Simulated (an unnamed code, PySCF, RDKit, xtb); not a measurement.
# TiN2H4Br2: ranking a sample of isomers, part 2 of 2

Which of a sample of isomers of TiN2H4Br2 is the most stable in the gas at 298.15 K, and what are its properties? The sample is small against all isomers, and the most stable one of this formula need not be in it. One structure proposed beforehand is put among the starts (marked given), to see whether the search confirms or beats it.

xtb, the unnamed code and PySCF; isolated molecules. The steps go on from the part before.

## (11) c931t at CCSD(T)/def2-SVP

Contents of input.yaml:

```yaml
crystal:
  periodic: [false, false, false]
  atoms:
    - symbol: Br
      position_ang: [-0.287141, -2.550990, -0.378943]
    - symbol: Br
      position_ang: [2.714231, 0.322716, -0.718950]
    - symbol: "N"
      position_ang: [-0.856755, 1.098016, -1.083237]
    - symbol: "N"
      position_ang: [-0.027308, -0.587897, 1.539534]
    - symbol: Ti
      position_ang: [0.374273, -0.169123, -0.490691]
    - symbol: H
      position_ang: [-0.632176, 2.081349, -1.227538]
    - symbol: H
      position_ang: [-1.830759, 0.932135, -1.329358]
    - symbol: H
      position_ang: [-0.936201, -0.872543, 1.912269]
    - symbol: H
      position_ang: [0.698208, -0.890270, 2.195856]
basis:
  gaussian:
    orbitals: def2-SVP
magnetization:
  spin_polarized: true
  initial_magnetization: 2
correlation:
  method: ccsd_t
  frozen_orbitals: {H: 0, "N": 1, Ti: 5, Br: 9}
scf:
  omitted_lower_state_checks: [cluster_reference]
```

On the command line:

```
dft run input.yaml --threads 2 --pin off --max-ram 6090MiB --events-out events.jsonl --progress --plain --runs-dir runs
```

Log (excerpt; [...] marks lines left out):

```text
Warning: RAYON_NUM_THREADS=2 ignored (pool sized by the plan → 2); use --threads N
Functional definition: HF
  name "HF"
[...]
1457 factors; integrals over basis functions are off by at most 1.2e-3 eV
[...]
mean field -166093.44692174 eV, -6103.8215921919 hartree, gradient 2.4e-6 eV, S^2 2.016365; 9 other end points of the search recorded, 0 dependent functions left out
25 core orbitals not correlated: weight in the atoms' cores, before any rotation towards them, 1.000 or more for the frozen orbitals, at most 0.000 for the correlated occupied ones
reference -166093.44692174 eV, -6103.8215921919 hartree; 31, 29 occupied and 87, 89 virtual orbitals, 1457 factors
second order -27.73966573 eV of doubles, -0.00000000 eV of singles
cycle   1  -28.00427481 eV  change   -2.6e-1 eV  update   1.5e-1
[...]
cycle  22  -28.92596918 eV  change    2.4e-5 eV  update   5.8e-5
perturbative correction -0.85976513 eV, -0.0315957857 hartree
Total energy: -166123.23265604 eV, -6104.9161977381 hartree
Checks for a lower state left out: cluster_reference
```

It took 3.5 min on 2 threads of Intel Xeon Gold 6455B (Sapphire Rapids), shared host; peak memory 3.1 GiB.

## (12) Free energies and the winner

Energies in kcal/mol from c736a; G adds the thermal terms to the CCSD(T)/def2-SVP + MP2/def2-TZVPP - MP2/def2-SVP energy. The columns left of the relaxed level are at the tight-binding geometries.

```
label                      SMILES     spin  r2SCAN-D4/def2-SVP  PBE0-D4/def2-SVP  HF/def2-SVP  MP2/def2-SVP  CCSD(T)/def2-SVP + MP2/def2-TZVPP - MP2/def2-SVP     G  share at equilibrium     T1
c736a  [NH2][Ti]([NH2])([Br])[Br]  singlet                 0.0               0.0          0.0           0.0                                               0.0   0.0               100.0 %  0.018
c931t  [NH2][Ti]([NH2])([Br])[Br]  triplet                77.3              49.7         -4.1          67.2                                              58.3  57.5               < 0.1 %  0.020
```

Lowest found: c736a, `[NH2][Ti]([NH2])([Br])[Br]`, a singlet. Bond lengths: Br1–Ti5 2.366 Å, Br2–Ti5 2.366 Å, N3–Ti5 1.837 Å, N4–Ti5 1.831 Å, N3–H6 1.016 Å, N3–H7 1.019 Å, N4–H8 1.018 Å, N4–H9 1.018 Å. Some angles: Br1–Ti5–Br2 113.5°, Br1–Ti5–N3 109.1°, Br1–Ti5–N4 109.8°, Br2–Ti5–N3 109.1°, Br2–Ti5–N4 109.7°, N3–Ti5–N4 105.4°, Ti5–N3–H6 127.3°, Ti5–N3–H7 121.7°, Ti5–N4–H8 124.0°, Ti5–N4–H9 124.0°.

```xyz
9

Br   -0.0068   -2.3580   -1.3920
Br    2.5404    0.6170   -0.8245
N    -0.8824    0.9238   -0.8693
N     0.1975   -0.4458    1.4687
Ti    0.4034   -0.2773   -0.3427
H    -1.5631    1.3949   -0.2810
H    -0.9895    1.2005   -1.8443
H     0.7359    0.0808    2.1541
H    -0.3468   -1.1823    1.9139
```

## (13) Density, orbitals and dipole (PBE0/def2-SVPD)

Contents of input.yaml:

```yaml
basis:
  gaussian: {orbitals: def2-SVPD}
crystal:
  periodic: [false, false, false]
  atoms:
    - {symbol: Br, position_ang: [-0.006824, -2.357960, -1.391969]}
    - {symbol: Br, position_ang: [2.540399, 0.616993, -0.824461]}
    - {symbol: N, position_ang: [-0.882415, 0.923820, -0.869298]}
    - {symbol: N, position_ang: [0.197505, -0.445806, 1.468725]}
    - {symbol: Ti, position_ang: [0.403406, -0.277306, -0.342660]}
    - {symbol: H, position_ang: [-1.563123, 1.394887, -0.281015]}
    - {symbol: H, position_ang: [-0.989476, 1.200478, -1.844273]}
    - {symbol: H, position_ang: [0.735906, 0.080767, 2.154058]}
    - {symbol: H, position_ang: [-0.346777, -1.182272, 1.913894]}
hamiltonian: {xc: pbe0}
output: {forces: true, orbitals: {seedname: orbitals}}
```

On the command line:

```
dft run input.yaml --threads 2 --pin off --max-ram 6090MiB --events-out events.jsonl --progress --plain --runs-dir runs
```

Log (excerpt; [...] marks lines left out):

```text
Warning: RAYON_NUM_THREADS=2 ignored (pool sized by the plan → 2); use --threads N
Functional definition: PBE0
  name "PBE0"
[...]
1848 factors; integrals over basis functions are off by at most 1.2e-3 eV
[...]
mean field -166211.93852576 eV, -6108.1760783232 hartree, gradient 3.1e-5 eV, S^2 0.000000; 0 other end points of the search recorded, 0 dependent functions left out
[...]
reference -166211.93857601 eV, -6108.1760801701 hartree; 55, 55 occupied and 133, 133 virtual orbitals, 1848 factors
Total energy: -166211.93857601 eV, -6108.1760801701 hartree
Atom 0 at    -0.006824    -2.357960    -1.391969 Å, force    -0.014508    -0.081137    -0.045491 eV/Å
Atom 1 at     2.540399     0.616993    -0.824461 Å, force     0.083930     0.034314    -0.023758 eV/Å
Atom 2 at    -0.882415     0.923820    -0.869298 Å, force    -0.270669     0.251860    -0.106935 eV/Å
Atom 3 at     0.197505    -0.445806     1.468725 Å, force    -0.016020    -0.055572     0.365986 eV/Å
Atom 4 at     0.403406    -0.277306    -0.342660 Å, force     0.165647    -0.115482    -0.133808 eV/Å
Atom 5 at    -1.563123     1.394887    -0.281015 Å, force     0.056346    -0.040125    -0.042268 eV/Å
Atom 6 at    -0.989476     1.200478    -1.844273 Å, force     0.013420    -0.025308     0.073845 eV/Å
Atom 7 at     0.735906     0.080767     2.154058 Å, force    -0.046523    -0.027916    -0.052165 eV/Å
Atom 8 at    -0.346777    -1.182272     1.913894 Å, force     0.028377     0.059368    -0.035406 eV/Å
Dipole moment:    -0.508653     0.343673     0.480872 e Å
```

Wall time 6.3 s (2 threads of Intel Xeon Gold 6455B (Sapphire Rapids), shared host); peak memory 0.72 GiB.

## (14) Electronic excitations (TD-PBE0/def2-SVPD)

An in-house driver calls PySCF's response routines at TD-PBE0/def2-SVPD; it has no typed input.

Log:

```text
coarse grid: 42248 points
cycle   1  E = -6108.0301717906  dE = -1.918e+00  |g| = 7.811e-01  |ddm| = 4.140e+00
cycle   2  E = -6104.8005681113  dE =  3.230e+00  |g| = 4.416e+00  |ddm| = 3.312e+00
cycle   3  E = -6108.1278748841  dE = -3.327e+00  |g| = 4.641e-01  |ddm| = 2.623e+00
cycle   4  E = -6108.1555816263  dE = -2.771e-02  |g| = 2.728e-01  |ddm| = 6.403e-01
cycle   5  E = -6108.1758009338  dE = -2.022e-02  |g| = 3.917e-02  |ddm| = 3.382e-01
cycle   6  E = -6108.1761267371  dE = -3.258e-04  |g| = 7.039e-03  |ddm| = 5.706e-02
cycle   7  E = -6108.1761298220  dE = -3.085e-06  |g| = 5.457e-03  |ddm| = 1.212e-02
cycle   8  E = -6108.1761366824  dE = -6.860e-06  |g| = 1.294e-03  |ddm| = 5.640e-03
final grid: 82880 points
cycle   9  E = -6108.1760877294  dE =  9.773e-07  |g| = 2.525e-03  |ddm| = 4.868e-03
cycle  10  E = -6108.1760805871  dE =  7.142e-06  |g| = 6.003e-03  |ddm| = 8.195e-03
cycle  11  E = -6108.1760887818  dE = -8.195e-06  |g| = 1.364e-03  |ddm| = 6.587e-03
cycle  12  E = -6108.1760892602  dE = -4.785e-07  |g| = 7.860e-05  |ddm| = 1.479e-03
cycle  13  E = -6108.1760892620  dE = -1.748e-09  |g| = 1.508e-05  |ddm| = 1.341e-04
cycle  14  E = -6108.1760892621  dE = -9.550e-11  |g| = 9.604e-06  |ddm| = 3.505e-05
converged SCF energy = -6108.1760892621

Static polarisability (au): isotropic 101.740, principal 91.041 99.616 114.562

Singlet excitations
state   eV       nm        f      main configurations
  1   3.7210    333.2   0.00483   H->L 0.96
  2   3.8896    318.8   0.00960   H->L+1 0.87
  3   4.0492    306.2   0.00649   H-2->L 0.74, H-4->L 0.13
  4   4.3907    282.4   0.00401   H-1->L 0.85
  5   4.4582    278.1   0.01295   H-2->L+1 0.88
  6   4.5548    272.2   0.01006   H-1->L+1 0.67, H-3->L 0.15
  7   4.6357    267.5   0.00823   H-3->L 0.40, H->L+3 0.33, H-1->L+1 0.13
  8   4.7024    263.7   0.00360   H->L+3 0.56, H-3->L 0.34

Triplet excitations (Tamm-Dancoff, eV): 3.4667 3.7028 3.8044
```

The roots found:

```
excited state  energy (eV)  strength
            1        3.721    0.0048
            2        3.890    0.0096
            3        4.049    0.0065
            4        4.391    0.0040
            5        4.458    0.0129
            6        4.555    0.0101
            7        4.636    0.0082
            8        4.702    0.0036
```

## (15) NMR shieldings (GIAO PBE0/pcSseg-1)

An in-house driver calls PySCF's response routines at GIAO PBE0/pcSseg-1; it has no typed input.

Log:

```text
coarse grid: 42248 points
cycle   1  E = -6108.1427144002  dE = -2.177e+00  |g| = 1.262e+00  |ddm| = 3.321e+00
cycle   2  E = -6104.1541374923  dE =  3.989e+00  |g| = 5.317e+00  |ddm| = 2.304e+00
cycle   3  E = -6108.2523055475  dE = -4.098e+00  |g| = 5.863e-01  |ddm| = 2.135e+00
cycle   4  E = -6108.2489926158  dE =  3.313e-03  |g| = 5.205e-01  |ddm| = 7.111e-01
cycle   5  E = -6108.3089461525  dE = -5.995e-02  |g| = 7.200e-02  |ddm| = 4.249e-01
cycle   6  E = -6108.3103799638  dE = -1.434e-03  |g| = 1.624e-02  |ddm| = 8.792e-02
cycle   7  E = -6108.3104005100  dE = -2.055e-05  |g| = 1.178e-02  |ddm| = 1.654e-02
cycle   8  E = -6108.3104313040  dE = -3.079e-05  |g| = 2.215e-03  |ddm| = 8.340e-03
cycle   9  E = -6108.3104325382  dE = -1.234e-06  |g| = 3.421e-04  |ddm| = 1.898e-03
final grid: 82880 points
cycle  10  E = -6108.3103691053  dE = -9.738e-08  |g| = 3.500e-04  |ddm| = 1.119e-03
cycle  11  E = -6108.3103690703  dE =  3.502e-08  |g| = 5.445e-04  |ddm| = 6.756e-04
cycle  12  E = -6108.3103691213  dE = -5.103e-08  |g| = 2.512e-04  |ddm| = 4.457e-04
cycle  13  E = -6108.3103691332  dE = -1.185e-08  |g| = 6.626e-05  |ddm| = 1.780e-04
cycle  14  E = -6108.3103691342  dE = -9.959e-10  |g| = 1.077e-05  |ddm| = 4.916e-05
converged SCF energy = -6108.3103691342

GIAO shielding tensors (ppm)
atom      isotropic    diamagn.    paramagn.     s11        s22        s33       span
  0 Br    1415.883    3124.711   -1708.828    350.309   1113.583   2783.758   2433.449
  1 Br    1415.871    3124.711   -1708.839    349.772   1114.042   2783.799   2434.027
  2 N      -13.746     321.930    -335.676   -418.740    169.308    208.194    626.934
  3 N       -5.078     323.729    -328.808   -375.713    122.939    237.539    613.252
  4 Ti    -928.384    1602.273   -2530.657  -1102.535   -950.456   -732.160    370.375
  5 H       22.345      30.694      -8.349     12.698     26.343     27.993     15.295
  6 H       22.029      29.902      -7.873     10.784     26.764     28.539     17.755
  7 H       22.492      30.426      -7.934     13.011     26.677     27.788     14.776
  8 H       22.496      30.432      -7.936     13.015     26.681     27.790     14.775
```

Isotropic shieldings (absolute, not shifts; non-relativistic, which misses 10 ppm and more beside bromine and heavier atoms):

```
atoms  shielding (ppm)
  Br1           1415.9
  Br2           1415.9
   N3            -13.7
   N4             -5.1
  Ti5           -928.4
   H6            22.34
   H7            22.03
   H8            22.49
   H9            22.50
```

## (16) The cation at the same geometry (PBE0/def2-SVPD)

Contents of input.yaml:

```yaml
crystal:
  periodic: [false, false, false]
  atoms:
    - {symbol: Br, position_ang: [-0.006824, -2.357960, -1.391969]}
    - {symbol: Br, position_ang: [2.540399, 0.616993, -0.824461]}
    - {symbol: "N", position_ang: [-0.882415, 0.923820, -0.869298]}
    - {symbol: "N", position_ang: [0.197505, -0.445806, 1.468725]}
    - {symbol: Ti, position_ang: [0.403406, -0.277306, -0.342660]}
    - {symbol: H, position_ang: [-1.563123, 1.394887, -0.281015]}
    - {symbol: H, position_ang: [-0.989476, 1.200478, -1.844273]}
    - {symbol: H, position_ang: [0.735906, 0.080767, 2.154058]}
    - {symbol: H, position_ang: [-0.346777, -1.182272, 1.913894]}
basis:
  gaussian:
    orbitals: def2-SVPD
total_charge: 1
magnetization:
  spin_polarized: true
  initial_magnetization: 1
hamiltonian:
  xc: {name: PBE0}
```

On the command line:

```
dft run input.yaml --threads 2 --pin off --max-ram 6090MiB --events-out events.jsonl --progress --plain --runs-dir runs
```

Log:

```text
Warning: RAYON_NUM_THREADS=2 ignored (pool sized by the plan → 2); use --threads N
Functional definition: PBE0
  name "PBE0"
  parameter a = 0.25
  parameter kappa = 0.804
  parameter beta = 0.06672455060314922
  exchange = (1 - a)*pbe_x(kappa = kappa, mu = beta*pi^2/3) + a*exact_x
  correlation = pbe_c(beta = beta)
1848 factors; integrals over basis functions are off by at most 1.2e-3 eV
mean field evaluation 1: about -166182.1427 eV, gradient 6.8e1 eV
mean field evaluation 2: about -166050.5785 eV, gradient 1.8e2 eV
mean field evaluation 4: about -166182.2043 eV, gradient 7.0e1 eV
mean field evaluation 8: about -166202.3631 eV, gradient 8.1e-1 eV
mean field evaluation 16: about -166202.4483 eV, gradient 4.7e-2 eV
mean field evaluation 32: about -166202.4483 eV, gradient 2.4e-4 eV
mean field -166202.44833228 eV, -6107.8273201455 hartree, gradient 1.7e-5 eV, S^2 0.788351; 4 other end points of the search recorded, 0 dependent functions left out
reference -166202.44839556 eV, -6107.8273224710 hartree; 55, 54 occupied and 133, 134 virtual orbitals, 1848 factors
Total energy: -166202.44839556 eV, -6107.8273224710 hartree
```

Run time: 16 s. Hardware: 2 threads of Intel Xeon Gold 6455B (Sapphire Rapids), shared host; peak memory 1.1 GiB.

Difference from the parent: 9.49 eV.

## (17) The anion at the same geometry (PBE0/def2-SVPD)

input.yaml: that of step 16 with these lines changed.

```diff
@@ -5,4 +5,4 @@
     - {symbol: Br, position_ang: [2.540399, 0.616993, -0.824461]}
-    - {symbol: "N", position_ang: [-0.882415, 0.923820, -0.869298]}
-    - {symbol: "N", position_ang: [0.197505, -0.445806, 1.468725]}
+    - {symbol: N, position_ang: [-0.882415, 0.923820, -0.869298]}
+    - {symbol: N, position_ang: [0.197505, -0.445806, 1.468725]}
     - {symbol: Ti, position_ang: [0.403406, -0.277306, -0.342660]}
@@ -15,3 +15,3 @@
     orbitals: def2-SVPD
-total_charge: 1
+total_charge: -1
 magnetization:
@@ -20,2 +20,4 @@
 hamiltonian:
-  xc: {name: PBE0}
+  xc: pbe0
+scf:
+  lower_state_search: off
```

On the command line:

```
dft run input.yaml --threads 2 --pin off --max-ram 6090MiB --events-out events.jsonl --progress --plain --runs-dir runs
```

Log (excerpt; [...] marks lines left out):

```text
Warning: RAYON_NUM_THREADS=2 ignored (pool sized by the plan → 2); use --threads N
Functional definition: PBE0
  name "PBE0"
[...]
1848 factors; integrals over basis functions are off by at most 1.2e-3 eV
[...]
mean field -166213.15995193 eV, -6108.2209649071 hartree, gradient 7.9e-6 eV, S^2 0.753914; 0 other end points of the search recorded, 0 dependent functions left out
reference -166213.15999591 eV, -6108.2209665235 hartree; 56, 55 occupied and 132, 133 virtual orbitals, 1848 factors
Total energy: -166213.15999591 eV, -6108.2209665235 hartree
Checks for a lower state left out: stability, starts, cluster_reference, orbital_swaps, neighbouring_geometries, increment
```

It took 9.9 s on 2 threads of Intel Xeon Gold 6455B (Sapphire Rapids), shared host; peak memory 0.79 GiB.

Parent less the species with the added electron: 1.22 eV.

## (18) The triplet at the same geometry (PBE0/def2-SVPD)

input.yaml: that of step 17 with these lines changed.

```diff
@@ -6,3 +6,3 @@
     - {symbol: N, position_ang: [-0.882415, 0.923820, -0.869298]}
-    - {symbol: N, position_ang: [0.197505, -0.445806, 1.468725]}
+    - {symbol: "N", position_ang: [0.197505, -0.445806, 1.468725]}
     - {symbol: Ti, position_ang: [0.403406, -0.277306, -0.342660]}
@@ -15,9 +15,6 @@
     orbitals: def2-SVPD
-total_charge: -1
 magnetization:
   spin_polarized: true
-  initial_magnetization: 1
+  initial_magnetization: 2
 hamiltonian:
-  xc: pbe0
-scf:
-  lower_state_search: off
+  xc: {name: PBE0}
```

On the command line:

```
dft run input.yaml --threads 2 --pin off --max-ram 6090MiB --events-out events.jsonl --progress --plain --runs-dir runs
```

Log (excerpt; [...] marks lines left out):

```text
Warning: RAYON_NUM_THREADS=2 ignored (pool sized by the plan → 2); use --threads N
Functional definition: PBE0
  name "PBE0"
[...]
1848 factors; integrals over basis functions are off by at most 1.2e-3 eV
[...]
mean field -166208.67409845 eV, -6108.0561128323 hartree, gradient 3.9e-6 eV, S^2 2.012706; 7 other end points of the search recorded, 0 dependent functions left out
reference -166208.67414742 eV, -6108.0561146320 hartree; 56, 54 occupied and 132, 134 virtual orbitals, 1848 factors
Total energy: -166208.67414742 eV, -6108.0561146320 hartree
```

Wall time 37 s (2 threads of Intel Xeon Gold 6455B (Sapphire Rapids), shared host); peak memory 1.1 GiB.

It lies 3.26 eV above the singlet.

## (19) Results

The summary covers parts 1 to 2.

```
                                           quantity                                                                  value
                             lowest structure found                                    [NH2][Ti]([NH2])([Br])[Br], singlet
                                      next finalist         [NH2][Ti]([NH2])([Br])[Br], triplet, 57.5 kcal/mol higher in G
          share at equilibrium, among the finalists                                                                100.0 %
                                             funnel  8 starts, 5 minima at GFN2-xTB, 5 screening runs, 3 relaxed, 2 ranked
                     dipole moment (PBE0/def2-SVPD)                                                                 3.75 D
                       HOMO energy (PBE0/def2-SVPD)                                                               -7.77 eV
                       LUMO energy (PBE0/def2-SVPD)                                                               -2.56 eV
                     HOMO–LUMO gap (PBE0/def2-SVPD)                                                                5.21 eV
              lowest excitation (TD-PBE0/def2-SVPD)                                                    3.72 eV (f = 0.005)
       strongest of the states computed, same level                                                    4.46 eV (f = 0.013)
lowest triplet excitation, same level, Tamm-Dancoff                                                                3.47 eV
                         vertical ionisation energy                                                                9.49 eV
                         vertical electron affinity                                                                1.22 eV
                      vertical triplet less singlet                                                               +3.26 eV
```

What this shows: `[NH2][Ti]([NH2])([Br])[Br]` comes out lowest. Among the finalists first place is clear (57.5 kcal/mol); structures outside the list aren't covered. r2SCAN-D4/def2-SVP, PBE0-D4/def2-SVP and MP2/def2-SVP already put its bonding pattern lowest among the structures in one piece; HF/def2-SVP favours the triplet [NH2][Ti]([NH2])([Br])[Br]. The structure proposed beforehand is the winner. The search is not exhaustive (a finite list of starts, one conformer a finalist), so a lower isomer can't be ruled out. Only 1 drawn pattern was tried, so whole families of isomers are missing, and the result ranks this sample alone.
